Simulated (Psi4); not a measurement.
# MoO3 (molybdenum trioxide): TPSS/def2-QZVP (density fitting, core potential, sweep point 5)

Aim: the vertical ionisation energy of MoO3 (molybdenum trioxide) at TPSS/def2-QZVP (density fitting, core potential, sweep point 5), from 2 runs. 

Program for the calculation: Psi4 1.11.

## Step 1: The molecule

The species is MoO3 (4 atoms), meant as a singlet with charge 0. SMILES: `[O]=[Mo](=[O])=[O]`. Geometry: relaxed at PBE0-D4/def2-TZVP.

Bond lengths: O1–Mo2 1.692 Å, Mo2–O3 1.692 Å, Mo2–O4 1.692 Å. Angles: O1–Mo2–O3 110.3°, O1–Mo2–O4 110.3°, O3–Mo2–O4 110.3°.

## Step 2: The energy at TPSS/def2-QZVP (density fitting, core potential, sweep point 5)

Contents of job.py:

```python
import psi4

psi4.set_memory(1600000000)
psi4.set_num_threads(1)
psi4.core.set_output_file('moo3.out', False)

geom = psi4.geometry("""
O     -1.82925489    -0.28308097     2.38577923
Mo    -0.26097118    -0.63589284    -0.37851214
O      2.84781727    -1.14819759     0.16780768
O     -0.65233346     1.95322092    -2.21362518
units au
symmetry c1
""")

psi4.set_options({
    'basis': 'def2-QZVP',
    'reference': 'rks',
    'puream': True,
    'scf_type': 'df',
    'dft_radial_points': 99,
    'dft_spherical_points': 590,
})

E = psi4.energy("TPSS")
print('E =', round(E, 9))
for k, v in sorted(psi4.core.scalar_variables().items()):
    print(f'{k:45s} {v:18.10f}')
```

Started as:

```console
$ python job.py
```

moo3.out:

```text
[...]
    !!!  WARNING: ECP capability is in beta. Please check occupations closely.  !!!
[...]
  Running in c1 symmetry.
[...]
  Nuclear repulsion =  141.662163929513753
[...]
  Multiplicity = 1
[...]
  Nalpha       = 19
  Nbeta        = 19
[...]
    Number of basis functions: 243
[...]
   @DF-RKS iter   1:  -292.58193567245212    6.58110e-01   8.29762e-03 ADIIS/DIIS
[...]
   @DF-RKS iter  11:  -294.12032531979105   -1.62953e-07   6.81864e-07 DIIS
[...]
    Orbital Energies [Eh]
    ---------------------
    Doubly Occupied:
       1A    -18.906508     2A    -18.906492     3A    -18.906492
       4A     -2.572592     5A     -1.613025     6A     -1.613014
       7A     -1.608233     8A     -0.870817     9A     -0.856027
      10A     -0.856013    11A     -0.395557    12A     -0.395551
      13A     -0.374576    14A     -0.374557    15A     -0.369666
      16A     -0.303855    17A     -0.285663    18A     -0.285662
      19A     -0.277429
[...]
  @DF-RKS Final Energy:  -294.12032531979105
   => Energetics <=
    Nuclear Repulsion Energy =            141.6621639295137527
    One-Electron Energy =                -709.0404537806846292
    Two-Electron Energy =                 306.8679865438427328
    DFT Exchange-Correlation Energy =     -33.6100220124629132
    Empirical Dispersion Energy =           0.0000000000000000
    VV10 Nonlocal Energy =                  0.0000000000000000
    Total Energy =                       -294.1203253197910499
[...]
 Multipole Moments:
 ------------------------------------------------------------------------------------
     Multipole            Electronic (a.u.)      Nuclear  (a.u.)        Total (a.u.)
 ------------------------------------------------------------------------------------
 L = 1.  Multiply by 2.5417464519 to convert [e a0] to [Debye]
 Dipole X            :         -5.1070446            4.4055885           -0.7014561
 Dipole Y            :        -10.7975862            9.3146936           -1.4828926
 Dipole Z            :         -6.5575011            5.6567727           -0.9007283
 Magnitude           :                                                    1.8714494
[...]
```

On the terminal:

```text
E = -294.12032532
CURRENT ENERGY                                   -294.1203253198
CURRENT REFERENCE ENERGY                         -294.1203253198
DD SOLVATION ENERGY                                 0.0000000000
DFT FUNCTIONAL TOTAL ENERGY                      -294.1203253198
DFT TOTAL ENERGY                                 -294.1203253198
DFT VV10 ENERGY                                     0.0000000000
DFT XC ENERGY                                     -33.6100220125
GRID ELECTRONS ALPHA                               19.0000001202
GRID ELECTRONS BETA                                19.0000001202
GRID ELECTRONS TOTAL                               38.0000002404
NUCLEAR REPULSION ENERGY                          141.6621639295
ONE-ELECTRON ENERGY                              -709.0404537807
PCM POLARIZATION ENERGY                             0.0000000000
PE ENERGY                                           0.0000000000
SCF ITERATION ENERGY                             -294.1203253198
SCF ITERATIONS                                     11.0000000000
SCF TOTAL ENERGY                                 -294.1203253198
TWO-ELECTRON ENERGY                               306.8679865438
XC GRID RADIAL POINTS                              99.0000000000
XC GRID SPHERICAL POINTS                          590.0000000000
XC GRID TOTAL POINTS                           227576.0000000000
```

Wall time 1.8 min (1 thread of Intel Xeon Platinum 8259CL at 2.50GHz (Skylake/Cascade Lake), shared host); peak memory 1.2 GiB.

## Step 3: The doublet cation, same level

Contents of calc.py:

```python
import psi4

psi4.set_memory(1600000000)
psi4.set_num_threads(1)
psi4.core.set_output_file('psi4.out', False)

molecule = psi4.geometry("""
1 2
O     -1.82925489    -0.28308097     2.38577923
Mo    -0.26097118    -0.63589284    -0.37851214
O      2.84781727    -1.14819759     0.16780768
O     -0.65233346     1.95322092    -2.21362518
units bohr
symmetry c1
""")

psi4.set_options({
    'basis': 'def2-QZVP',
    'reference': 'uks',
    'puream': True,
    'scf_type': 'df',
    'dft_radial_points': 99,
    'dft_spherical_points': 590,
    'maxiter': 100,
})

e_tot, wfn = psi4.energy("tpss", molecule=molecule, return_wfn=True)
print(f'tpss energy: {e_tot:.10f} Eh')
```

Started as:

```console
$ python calc.py
```

psi4.out:

```text
[...]
    !!!  WARNING: ECP capability is in beta. Please check occupations closely.  !!!
[...]
  Running in c1 symmetry.
[...]
  Nuclear repulsion =  141.662163929513753
[...]
  Multiplicity = 2
[...]
  Nalpha       = 19
  Nbeta        = 18
[...]
    Number of basis functions: 243
[...]
   @DF-UKS iter   1:  -292.45713504877915    7.82911e-01   7.24121e-03 ADIIS/DIIS
[...]
   @DF-UKS iter  19:  -293.71584097172479   -4.10512e-08   5.39070e-07 DIIS
[...]
   @S^2 Observed:                7.710891416E-01
[...]
    Orbital Energies [Eh]
    ---------------------
    Alpha Occupied:
       1A    -19.215829     2A    -19.215807     3A    -19.215714
       4A     -2.849703     5A     -1.891359     6A     -1.891355
       7A     -1.881806     8A     -1.168380     9A     -1.153255
      10A     -1.153185    11A     -0.685082    12A     -0.685033
      13A     -0.650696    14A     -0.650670    15A     -0.645563
      16A     -0.590128    17A     -0.582931    18A     -0.576205
      19A     -0.576181
    Alpha Virtual:
      20A     -0.437881    21A     -0.383827    22A     -0.383816
      23A     -0.279934    24A     -0.279933    25A     -0.246574
[...]
  @DF-UKS Final Energy:  -293.71584097172479
   => Energetics <=
    Nuclear Repulsion Energy =            141.6621639295137527
    One-Electron Energy =                -698.2551137560935786
    Two-Electron Energy =                 296.1197646989244276
    DFT Exchange-Correlation Energy =     -33.2426558440694322
    Empirical Dispersion Energy =           0.0000000000000000
    VV10 Nonlocal Energy =                  0.0000000000000000
    Total Energy =                       -293.7158409717247878
[...]
 Multipole Moments:
 ------------------------------------------------------------------------------------
     Multipole            Electronic (a.u.)      Nuclear  (a.u.)        Total (a.u.)
 ------------------------------------------------------------------------------------
 L = 1.  Multiply by 2.5417464519 to convert [e a0] to [Debye]
 Dipole X            :         -4.9453418            4.4055885           -0.5397533
 Dipole Y            :        -10.4565149            9.3146936           -1.1418214
 Dipole Z            :         -6.3500340            5.6567727           -0.6932612
 Magnitude           :                                                    1.4407293
[...]
```

Standard output:

```text
tpss energy: -293.7158409717 Eh
```

Run time: 4.3 min. Hardware: 1 thread of Intel Xeon Platinum 8259CL at 2.50GHz (Skylake/Cascade Lake), shared host; peak memory 1.2 GiB.

## Step 4: Outcome

Level: TPSS/def2-QZVP (density fitting, core potential, sweep point 5).

```
                                          quantity          value
                        singlet MoO3: total energy  -294.12033 Eh
                       singlet MoO3: dipole moment         4.76 D
                         singlet MoO3: HOMO energy       -7.55 eV
                         singlet MoO3: LUMO energy       -5.25 eV
                       singlet MoO3: HOMO–LUMO gap        2.30 eV
                      doublet cation: total energy  -293.71584 Eh
doublet cation: HOMO energy (highest over α and β)      -14.97 eV
 doublet cation: LUMO energy (lowest over α and β)      -14.49 eV
                              doublet cation: ⟨S²⟩          0.771
vertical ionisation energy (to the doublet cation)      11.007 eV
```

Removing an electron at fixed nuclei costs 11.01 eV (1062 kJ/mol). The negative HOMO energy of the first species, 7.55 eV, lies 3.46 eV below that difference.
